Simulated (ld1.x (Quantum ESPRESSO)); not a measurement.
# An ultrasoft potential for Ho, from input to tests

Task: generate the file, and judge it by its errors in other configurations, its logarithmic derivatives, its ghosts and its cutoff.

Program: ld1.x (Quantum ESPRESSO) 7.5. Reference atom: LDA (PW92), scalar-relativistic, spherical and spin-unpolarised. All values are calculated.

### 1 Settings

Typed settings, in words:

- element: holmium (Ho, Z = 67)
- type: ultrasoft
- frozen core: [Kr]
- valence charge: 31
- reference configuration: 4d10 4f11 5s2 5p6 5d0 6s1 6p0 (charge +1)
- partial waves: 5s (bound): rcut 2.05, rcutus 2.35 bohr; 6s (bound): rcut 2.05, rcutus 2.35 bohr; 5p (bound): rcut 2.70, rcutus 3.00 bohr; 6p (bound, empty): rcut 2.70, rcutus 3.00 bohr; 4d (bound): rcut 0.80, rcutus 1.00 bohr; 5d (bound, empty): rcut 0.80, rcutus 1.00 bohr; 4f (bound): rcut 0.95, rcutus 1.05 bohr; 4f channel at 4 Ry: rcut 0.95, rcutus 1.05 bohr
- local potential: all-electron potential smoothed inside 1.70 bohr (lloc = -1)
- core correction: Bessel-smoothed model core inside 0.80 bohr
- augmentation charge: PSQ, inside the norm-conserving radii

An earlier all-electron run gives the scale for the radii.

All-electron outer shells of the reference configuration (LDA (PW92), scalar-relativistic, ld1.x):

```csv
shell,level (eV),outermost node (bohr),outermost maximum (bohr)
4s,-415.09,0.27,0.48
4p,-308.95,0.27,0.51
4d,-165.59,0.25,0.52
5s,-57.19,0.62,1.13
5p,-32.64,0.66,1.29
4f,-9.95,–,0.52
6s,-9.22,1.54,3.18
5d,-7.04,0.75,2.00
6p,-5.59,1.86,4.09
```

### 2 The generation run

Ho.in reads:

```
 &input
   title='Ho', zed=67., rel=1, dft='PW', iswitch=3,
   config='[Xe] 4f11 5d0 6s1 6p0',
   nld=4, rlderiv=3.25, eminld=-14.0, emaxld=5.0, deld=0.04
 /
 &inputp
   pseudotype=3, tm=.true., lloc=-1, rcloc=1.70,
   nlcc=.true., new_core_ps=.true., rcore=0.80,
   which_augfun='PSQ', rmatch_augfun_nc=.true.,
   file_pseudopw='Ho.UPF', file_wfcaegen='ae.wfc', file_wfcncgen='nc.wfc', file_beta='beta', file_chi='chi', file_wfcusgen='us.wfc'
 /
8
5S  1  0   2.00   0.00  2.05  2.35  0.0
6S  2  0   1.00   0.00  2.05  2.35  0.0
5P  2  1   6.00   0.00  2.70  3.00  0.0
6P  3  1   0.00   0.00  2.70  3.00  0.0
4D  3  2  10.00   0.00  0.80  1.00  0.0
5D  4  2   0.00   0.00  0.80  1.00  0.0
4F  4  3  11.00   0.00  0.95  1.05  0.0
4F  4  3   0.00   4.00  0.95  1.05  0.0
 &test
   configts(1)='4d10 4f11 5s2 5p6 5d0 6s1 6p0'
 /
```

The run is started by

```console
ld1.x < Ho.in > Ho.out
```

The output, Ho.out (without the banner and most projector matrices):

```text
     Program LD1 v.7.5
     --------------------------- All-electron run ----------------------------

     Ho
     scalar relativistic calculation

     atomic number is 67.00
     dft =PW   lsd =0 sic =0 latt =0  beta=0.20 tr2=1.0E-14
     Exchange-correlation= PW
                           (   1   4   0   0   0   0   0)
     mesh =1265 r(mesh) =  99.01857 a.u. xmin = -7.00 dx = 0.01250
     1 Ry =  13.60569312 eV, c = 137.03599908

     n l     nl                  e(Ry)          e(Ha)          e(eV)
     1 0     1S 1( 2.00)     -4076.0159     -2038.0080    -55457.0220
     2 0     2S 1( 2.00)      -682.2610      -341.1305     -9282.6342
     2 1     2P 1( 6.00)      -604.7138      -302.3569     -8227.5505
     3 0     3S 1( 2.00)      -152.7117       -76.3559     -2077.7491
     3 1     3P 1( 6.00)      -129.0172       -64.5086     -1755.3690
     4 0     4S 1( 2.00)       -30.5083       -15.2541      -415.0865
     4 1     4P 1( 6.00)       -22.7071       -11.3536      -308.9465
     3 2     3D 1(10.00)       -98.8984       -49.4492     -1345.5807
     5 0     5S 1( 2.00)        -4.2037        -2.1018       -57.1942
     5 1     5P 1( 6.00)        -2.3992        -1.1996       -32.6427
     4 2     4D 1(10.00)       -12.1704        -6.0852      -165.5863
     4 3     4F 1(11.00)        -0.7314        -0.3657        -9.9513
     5 2     5D 1( 0.00)        -0.5172        -0.2586        -7.0370
     6 0     6S 1( 1.00)        -0.6778        -0.3389        -9.2219
     6 1     6P 1( 0.00)        -0.4111        -0.2056        -5.5933

     final scf error:  9.5E-15 reached in  25 iterations

     Etot =  -25216.059191 Ry,  -12608.029596 Ha, -343081.963127 eV

     Ekin =   27267.267575 Ry,   13633.633788 Ha,  370990.074929 eV
     Encl =  -61782.922829 Ry,  -30891.461415 Ha, -840599.488259 eV
     Eh   =    9823.611461 Ry,    4911.805730 Ha,  133657.042895 eV
     Exc  =    -524.015398 Ry,    -262.007699 Ha,   -7129.592692 eV

     normalization and overlap integrals

     s(1S/1S) =  1.000000  <r> =   0.0208  <r2> =    0.0006  r(max) =   0.0132
     s(2S/2S) =  1.000000  <r> =   0.0881  <r2> =    0.0092  r(max) =   0.0749
     s(2P/2P) =  1.000000  <r> =   0.0781  <r2> =    0.0074  r(max) =   0.0605
     s(3S/3S) =  1.000000  <r> =   0.2301  <r2> =    0.0605  r(max) =   0.2113
     s(3P/3P) =  1.000000  <r> =   0.2290  <r2> =    0.0608  r(max) =   0.2086
     s(4S/4S) =  1.000000  <r> =   0.5191  <r2> =    0.3043  r(max) =   0.4821
     s(4P/4P) =  1.000000  <r> =   0.5504  <r2> =    0.3449  r(max) =   0.5068
     s(3D/3D) =  1.000000  <r> =   0.2079  <r2> =    0.0508  r(max) =   0.1687
     s(5S/5S) =  1.000000  <r> =   1.2757  <r2> =    1.8349  r(max) =   1.1278
     s(5P/5P) =  1.000000  <r> =   1.5187  <r2> =    2.6311  r(max) =   1.2941
     s(4D/4D) =  1.000000  <r> =   0.5968  <r2> =    0.4138  r(max) =   0.5196
     s(4F/4F) =  1.000000  <r> =   0.8494  <r2> =    0.9984  r(max) =   0.5196
     s(5D/5D) =  1.000000  <r> =   2.7719  <r2> =    9.2927  r(max) =   2.0043
     s(6S/6S) =  1.000000  <r> =   3.6254  <r2> =   14.7906  r(max) =   3.1829
     s(6P/6P) =  1.000000  <r> =   4.6906  <r2> =   24.7736  r(max) =   4.0870

     ------------------------ End of All-electron run ------------------------

     --------------------- Generating US pseudopotential ---------------------

      Generating local potential from pseudized AE potential:
      Matching radius rcloc =   1.7000

      Local pseudo, rcloc= 1.683 Estimated cut-off energy=     8.61 Ry

      Computing core charge for nlcc:

       r > 0.80 : true rho core
      Core charge pseudized with two Bessel functions
      Integrated core pseudo-charge :  11.84
      Wfc-us  5S rcutus= 2.329  Estimated cut-off energy=    10.46 Ry
      Wfc-us  6S rcutus= 2.329  Estimated cut-off energy=    21.42 Ry
      Wfc-us  5P rcutus= 2.990  Estimated cut-off energy=     9.88 Ry
      Wfc-us  6P rcutus= 2.990  Estimated cut-off energy=    18.67 Ry
      Wfc-us  4D rcutus= 0.995  Estimated cut-off energy=   123.58 Ry
      Wfc-us  5D rcutus= 0.995  Estimated cut-off energy=   217.37 Ry
      Wfc-us  4F rcutus= 1.046  Estimated cut-off energy=   143.82 Ry
      Wfc-us  4F rcutus= 1.046  Estimated cut-off energy=   235.65 Ry

     Q pseudized with Bessel functions
     Expected ecutrho=     820.2438 due to l1=  2   l2=  2

     ------------------- End of pseudopotential generation -------------------

     [... the all-electron block is printed once more ...]


     Computing logarithmic derivative in   3.24325
     Computing logarithmic derivative in   3.24325
     Computing the partial wave expansion
     R is outside the sphere for l=    0 j= 0.00
     R is outside the sphere for l=    0 j= 0.00
     R is outside the sphere for l=    1 j= 0.00
     R is outside the sphere for l=    1 j= 0.00
     R is outside the sphere for l=    2 j= 0.00
     R is outside the sphere for l=    2 j= 0.00
     R is outside the sphere for l=    3 j= 0.00
     R is outside the sphere for l=    3 j= 0.00

     ---------------------- Testing the pseudopotential ----------------------

     Ho
     scalar relativistic calculation

     atomic number is 67.00   valence charge is 31.00
     dft =PW   lsd =0 sic =0 latt =0  beta=0.20 tr2=1.0E-14
     mesh =1265 r(mesh) =  99.01857 xmin = -7.00 dx = 0.01250

     n l     nl             e AE (Ry)        e PS (Ry)    De AE-PS (Ry)
     3 2     4D   1(10.00)      -12.17037      -12.17033       -0.00004
     4 3     4F   1(11.00)       -0.73141       -0.73138       -0.00003
     1 0     5S   1( 2.00)       -4.20370       -4.20366       -0.00003
     2 1     5P   1( 6.00)       -2.39919       -2.39917       -0.00003
     4 2     5D   1( 0.00)       -0.51721       -0.51719       -0.00002
     2 0     6S   1( 1.00)       -0.67779       -0.67779       -0.00001
     3 1     6P   1( 0.00)       -0.41110       -0.41110       -0.00000

     eps = 2.2E-15  iter =  6

     Etot =  -25216.059191 Ry,  -12608.029596 Ha, -343081.963127 eV
     Etotps = -1138.755262 Ry,    -569.377631 Ha,  -15493.554635 eV

     Ekin =     284.329239 Ry,     142.164620 Ha,    3868.496375 eV
     Encl =   -2161.389747 Ry,   -1080.694874 Ha,  -29407.205622 eV
     Ehrt =     963.507349 Ry,     481.753675 Ha,   13109.185315 eV
     Ecxc =    -134.686798 Ry,     -67.343399 Ha,   -1832.507247 eV
     (Ecc =     -37.039989 Ry,     -18.519995 Ha,    -503.954730 eV)
     Epseu=     -90.515304 Ry,     -45.257652 Ha,   -1231.523455 eV

     ---------------------- End of pseudopotential test ----------------------
```

It took 3.6 s on 1 thread, shared host. This counts the later configuration tests of the new file too.

All-electron and pseudo partial waves u(r) = r·R(r), from the program's wave files:

| r (bohr) | 4f AE | 4f PS | 5d AE | 5d PS |
| --- | --- | --- | --- | --- |
| 0.150 | 0.2559 | 0.0085 | 0.1510 | -0.0692 |
| 0.300 | 0.8136 | 0.1093 | -0.1121 | -0.3679 |
| 0.450 | 1.0773 | 0.3832 | -0.2431 | -0.5966 |
| 0.600 | 1.0816 | 0.7168 | -0.1606 | -0.4310 |
| 0.750 | 0.9784 | 0.8904 | 0.0042 | -0.0711 |
| 0.900 | 0.8484 | 0.8459 | 0.1720 | 0.1700 |
| 1.050 | 0.7233 | 0.7233 | 0.3134 | 0.3134 |
| 1.200 | 0.6132 | 0.6132 | 0.4222 | 0.4222 |
| 1.350 | 0.5197 | 0.5197 | 0.5012 | 0.5012 |
| 1.500 | 0.4415 | 0.4415 | 0.5555 | 0.5555 |
| 1.650 | 0.3765 | 0.3765 | 0.5903 | 0.5903 |
| 1.800 | 0.3223 | 0.3223 | 0.6099 | 0.6099 |
| 1.950 | 0.2771 | 0.2771 | 0.6180 | 0.6180 |
| 2.100 | 0.2393 | 0.2393 | 0.6173 | 0.6173 |
| 2.250 | 0.2073 | 0.2073 | 0.6100 | 0.6100 |
| 2.400 | 0.1803 | 0.1803 | 0.5979 | 0.5979 |
| 2.550 | 0.1573 | 0.1573 | 0.5821 | 0.5821 |
| 2.700 | 0.1376 | 0.1376 | 0.5638 | 0.5638 |
| 2.850 | 0.1207 | 0.1207 | 0.5436 | 0.5436 |
| 3.000 | 0.1062 | 0.1062 | 0.5223 | 0.5223 |
| 3.150 | 0.0936 | 0.0936 | 0.5001 | 0.5001 |
| 3.300 | 0.0826 | 0.0826 | 0.4776 | 0.4776 |
| 3.450 | 0.0731 | 0.0731 | 0.4548 | 0.4548 |
| 3.600 | 0.0647 | 0.0647 | 0.4322 | 0.4322 |
| 3.750 | 0.0574 | 0.0574 | 0.4097 | 0.4097 |
| 3.900 | 0.0510 | 0.0510 | 0.3877 | 0.3877 |

### 3 Transferability test

Ho.test.in reads:

```
 &input
   title='Ho', zed=67., rel=1, dft='PW', iswitch=2,
   config='[Xe] 4f11 5d0 6s1 6p0'
 /
 &test
   file_pseudo='Ho.UPF', nconf=10,
   configts(1)='4d10 4f11 5s2 5p6 5d0 6s1 6p0',
   configts(2)='4d10 4f11 5s2 5p6 5d0 6s2 6p0',
   configts(3)='4d10 4f11 5s2 5p6 5d0 6s0 6p0',
   configts(4)='4d10 4f10 5s2 5p6 5d0 6s0 6p0',
   configts(5)='4d10 4f11 5s2 5p6 5d0.5 6s1.5 6p0',
   configts(6)='4d10 4f11 5s1 5p6 5d0 6s2 6p0',
   configts(7)='4d10 4f11 5s2 5p6 5d0 6s1 6p1',
   configts(8)='4d10 4f9 5s2 5p6 5d0 6s0 6p0',
   configts(9)='4d10 4f11 5s2 5p6 5d0 6s1 6p0', lsdts(9)=1,
   configts(10)='4d10 4f11 5s2 5p6 5d0 6s2 6p0', lsdts(10)=1
 /
```

The run is started by

```console
ld1.x < Ho.test.in > Ho.test.out
```

Ho.test.out, the pseudopotential blocks, each with the warnings that came before it:

```text
     ---------------------- Testing the pseudopotential ----------------------

     Ho
     scalar relativistic calculation

     atomic number is 67.00   valence charge is 31.00
     dft =PW   lsd =0 sic =0 latt =0  beta=0.20 tr2=1.0E-14
     mesh =1265 r(mesh) =  99.01857 xmin = -7.00 dx = 0.01250

     n l     nl             e AE (Ry)        e PS (Ry)    De AE-PS (Ry)
     3 2     4D   1(10.00)      -12.17037      -12.17033       -0.00004
     4 3     4F   1(11.00)       -0.73141       -0.73138       -0.00003
     1 0     5S   1( 2.00)       -4.20370       -4.20366       -0.00003
     2 1     5P   1( 6.00)       -2.39919       -2.39917       -0.00003
     4 2     5D   1( 0.00)       -0.51721       -0.51719       -0.00002
     2 0     6S   1( 1.00)       -0.67779       -0.67779       -0.00001
     3 1     6P   1( 0.00)       -0.41110       -0.41110       -0.00000

     eps = 2.2E-15  iter =  6

     Etot =  -25216.059191 Ry,  -12608.029596 Ha, -343081.963126 eV
     Etotps = -1138.755262 Ry,    -569.377631 Ha,  -15493.554635 eV

     Ekin =     284.329239 Ry,     142.164620 Ha,    3868.496375 eV
     Encl =   -2161.389747 Ry,   -1080.694874 Ha,  -29407.205622 eV
     Ehrt =     963.507349 Ry,     481.753675 Ha,   13109.185315 eV
     Ecxc =    -134.686798 Ry,     -67.343399 Ha,   -1832.507247 eV
     (Ecc =     -37.039989 Ry,     -18.519995 Ha,    -503.954730 eV)
     Epseu=     -90.515304 Ry,     -45.257652 Ha,   -1231.523455 eV

     ---------------------- End of pseudopotential test ----------------------

     Warning: convergence not achieved
     Warning: n=2, l=1 expected 0 nodes, found 1
     Warning: n=3, l=2 expected 0 nodes, found 1
     ---------------------- Testing the pseudopotential ----------------------

     Ho
     scalar relativistic calculation

     atomic number is 67.00   valence charge is 31.00
     dft =PW   lsd =0 sic =0 latt =0  beta=0.20 tr2=1.0E-14
     mesh =1265 r(mesh) =  99.01857 xmin = -7.00 dx = 0.01250

     n l     nl             e AE (Ry)        e PS (Ry)    De AE-PS (Ry)
     3 2     4D   1(10.00)      -11.68685      -11.62339       -0.06346  !
     4 3     4F   1(11.00)       -0.24695       -0.23942       -0.00752  !
     1 0     5S   1( 2.00)       -3.71406       -3.70559       -0.00846  !
     2 1     5P   1( 6.00)       -1.91122       -1.90480       -0.00642  !
     4 2     5D   1( 0.00)       -0.08866       -0.08636       -0.00230
     2 0     6S   1( 2.00)       -0.28962       -0.28942       -0.00020
     3 1     6P   1( 0.00)       -0.08783       -0.08846        0.00062

     eps = 1.0E+03  iter =201

     Etot =  -25216.538560 Ry,  -12608.269280 Ha, -343088.485278 eV
     Etotps =  -545.448124 Ry,    -272.724062 Ha,   -7421.199790 eV
     dEtot_ae =      -0.479369 Ry
     dEtot_ps =     593.307138 Ry,   Delta E=    -593.786507 Ry

     Ekin =     476.664252 Ry,     238.332126 Ha,    6485.347537 eV
     Encl =   -1332.441622 Ry,    -666.220811 Ha,  -18128.791818 eV
     Ehrt =     378.071624 Ry,     189.035812 Ha,    5143.926490 eV
     Ecxc =     -92.327294 Ry,     -46.163647 Ha,   -1256.176823 eV
     (Ecc =     -37.039989 Ry,     -18.519995 Ha,    -503.954730 eV)
     Epseu=      24.584916 Ry,      12.292458 Ha,     334.494824 eV

     ---------------------- End of pseudopotential test ----------------------

     BEWARE! Errors in PS-KS equations
     Warning: n=1, l=0 expected 0 nodes, found 2
     Warning: n=2, l=0 expected 1 nodes, found 6
     Warning: n=3, l=1 expected 1 nodes, found 6
     ---------------------- Testing the pseudopotential ----------------------

     Ho
     scalar relativistic calculation

     atomic number is 67.00   valence charge is 31.00
     dft =PW   lsd =0 sic =0 latt =0  beta=0.20 tr2=1.0E-14
     mesh =1265 r(mesh) =  99.01857 xmin = -7.00 dx = 0.01250

     n l     nl             e AE (Ry)        e PS (Ry)    De AE-PS (Ry)
     3 2     4D   1(10.00)      -12.73107      -12.73107        0.00000
     4 3     4F   1(11.00)       -1.29298       -1.32429        0.03131  !
     1 0     5S   1( 2.00)       -4.77255       -4.78763        0.01508  !
     2 1     5P   1( 6.00)       -2.96367       -1.23059       -1.73307  !
     4 2     5D   1( 0.00)       -1.00699       -1.00699        0.00000
     2 0     6S   1( 0.00)       -1.08051       -1.08051        0.00000
     3 1     6P   1( 0.00)       -0.73978       -0.73978        0.00000

     eps = 8.2E-27  iter =  7

     Etot =  -25215.176057 Ry,  -12607.588029 Ha, -343069.947477 eV
     Etotps =  -195.876772 Ry,     -97.938386 Ha,   -2665.039251 eV
     dEtot_ae =       0.883134 Ry
     dEtot_ps =     942.878490 Ry,   Delta E=    -941.995356 Ry

     Ekin =    -158.836783 Ry,     -79.418391 Ha,   -2161.084520 eV
     Encl =       0.000000 Ry,       0.000000 Ha,       0.000000 eV
     Ehrt =       0.000000 Ry,       0.000000 Ha,       0.000000 eV
     Ecxc =     -37.039989 Ry,     -18.519995 Ha,    -503.954730 eV
     (Ecc =     -37.039989 Ry,     -18.519995 Ha,    -503.954730 eV)

     ---------------------- End of pseudopotential test ----------------------

     BEWARE! Errors in PS-KS equations
     ---------------------- Testing the pseudopotential ----------------------

     Ho
     scalar relativistic calculation

     atomic number is 67.00   valence charge is 31.00
     dft =PW   lsd =0 sic =0 latt =0  beta=0.20 tr2=1.0E-14
     mesh =1265 r(mesh) =  99.01857 xmin = -7.00 dx = 0.01250

     n l     nl             e AE (Ry)        e PS (Ry)    De AE-PS (Ry)
     3 2     4D   1(10.00)      -14.11785      -14.11785        0.00000
     4 3     4F   1(10.00)       -2.60467       -3.31979        0.71512  !
     1 0     5S   1( 2.00)       -5.91096       -5.91096        0.00000
     2 1     5P   1( 6.00)       -4.02512       -2.03596       -1.98916  !
     4 2     5D   1( 0.00)       -1.84781       -1.84781        0.00000
     2 0     6S   1( 0.00)       -1.71782       -1.71782        0.00000
     3 1     6P   1( 0.00)       -1.28011       -1.28011        0.00000

     eps = 4.5E-27  iter =  7

     Etot =  -25213.243429 Ry,  -12606.621714 Ha, -343043.652728 eV
     Etotps =  -235.454052 Ry,    -117.727026 Ha,   -3203.515573 eV
     dEtot_ae =       2.815762 Ry
     dEtot_ps =     903.301210 Ry,   Delta E=    -900.485448 Ry

     Ekin =    -198.414062 Ry,     -99.207031 Ha,   -2699.560843 eV
     Encl =       0.000000 Ry,       0.000000 Ha,       0.000000 eV
     Ehrt =       0.000000 Ry,       0.000000 Ha,       0.000000 eV
     Ecxc =     -37.039989 Ry,     -18.519995 Ha,    -503.954730 eV
     (Ecc =     -37.039989 Ry,     -18.519995 Ha,    -503.954730 eV)

     ---------------------- End of pseudopotential test ----------------------
```

9 tests gave no usable energy difference (4d10 4f11 5s2 5p6 5d0 6s2 6p0; 4d10 4f11 5s2 5p6 5d0 6s0 6p0; 4d10 4f10 5s2 5p6 5d0 6s0 6p0; 4d10 4f11 5s2 5p6 5d0.5 6s1.5 6p0; others); the test run stopped with "negative rho".

### 4 Logarithmic derivatives

Taken from the files of the generation run. The phase is arctan(r·u′/u) with u = r·R, unwrapped, with energies in Ry. A pole is an energy at which the radial function vanishes at the test radius. The pseudo phase is shifted by a multiple of π to meet the all-electron one at the reference energy. Levels narrower than the energy grid can be missing from the poles. Left out: p, where the overlap operator is not positive , so their phases aren't trusted. The last column is the largest difference on the grid between −1 and +1 Ry.

| channel | radius (bohr) | reference (Ry) | poles AE | poles PS | window around the reference with phases within 0.05 rad (Ry) | largest difference near zero (rad) |
| --- | --- | --- | --- | --- | --- | --- |
| s | 3.24 | -0.68 | -4.18, 0.96 | -4.18, 0.96 | below 3.5 | 0.000 |
| d | 3.24 | -0.52 | -0.02, 4.15 | -0.02, 4.17 | the whole range | 0.001 |
| f | 3.24 | -0.73 | -0.71, 2.41 | -0.71, 2.42 | the whole range | 0.001 |

Phases (rad) along the scan:

| E (Ry) | f AE | f PS | s AE | s PS |
| --- | --- | --- | --- | --- |
| -14.00 | 1.489 | 1.489 | 1.485 | 1.485 |
| -13.04 | 1.486 | 1.486 | 1.481 | 1.481 |
| -12.08 | 1.483 | 1.483 | 1.478 | 1.478 |
| -11.12 | 1.479 | 1.479 | 1.473 | 1.473 |
| -10.16 | 1.475 | 1.475 | 1.468 | 1.468 |
| -9.20 | 1.470 | 1.470 | 1.462 | 1.462 |
| -8.24 | 1.464 | 1.464 | 1.455 | 1.455 |
| -7.28 | 1.458 | 1.458 | 1.446 | 1.446 |
| -6.32 | 1.450 | 1.450 | 1.434 | 1.434 |
| -5.36 | 1.439 | 1.439 | 1.418 | 1.418 |
| -4.40 | 1.426 | 1.426 | 1.379 | 1.379 |
| -3.44 | 1.408 | 1.408 | -1.768 | -1.768 |
| -2.48 | 1.381 | 1.381 | -1.831 | -1.831 |
| -1.52 | 1.334 | 1.334 | -2.007 | -2.007 |
| -0.56 | -1.849 | -1.849 | -3.633 | -3.633 |
| 0.40 | -2.264 | -2.264 | -4.606 | -4.607 |
| 1.36 | -4.332 | -4.332 | -4.763 | -4.763 |
| 2.32 | -4.696 | -4.696 | -4.887 | -4.888 |
| 3.28 | -4.856 | -4.856 | -5.252 | -5.269 |
| 4.24 | -5.421 | -5.420 | -7.359 | -7.393 |

### 5 Plane-wave convergence, by spherical Bessel functions

A separate test, outside the generator: the pseudo-atom's Hamiltonian at the reference potential is diagonalised in spherical Bessel functions j_l(qr) that vanish at 20 bohr, with q² up to the cutoff.

No cutoffs are read. The overlap operator is not positive in p (lowest eigenvalue -0.658), so the test is not defined there. The ghost test is not conclusive.

### 6 Outcome

```
                                                quantity                        value
                                                 cutoffs               not determined
                                            bound ghosts               not determined
                                     configuration tests  no usable energy difference
largest phase difference near zero energy, channels read                    0.001 rad
         lowest eigenvalue of the overlap (Bessel basis)                   -0.658 (p)
               density cutoff estimated by the generator                       820 Ry
```

The overlap operator is not positive definite in p, so a plane-wave run would break down once the basis is large enough. The test run broke off, so later configurations gave nothing; no test gave an energy difference. No cutoffs are read. Ghosts could not be judged. Near zero energy the phases of the channels with partial waves that could be evaluated agree within 0.001 rad.
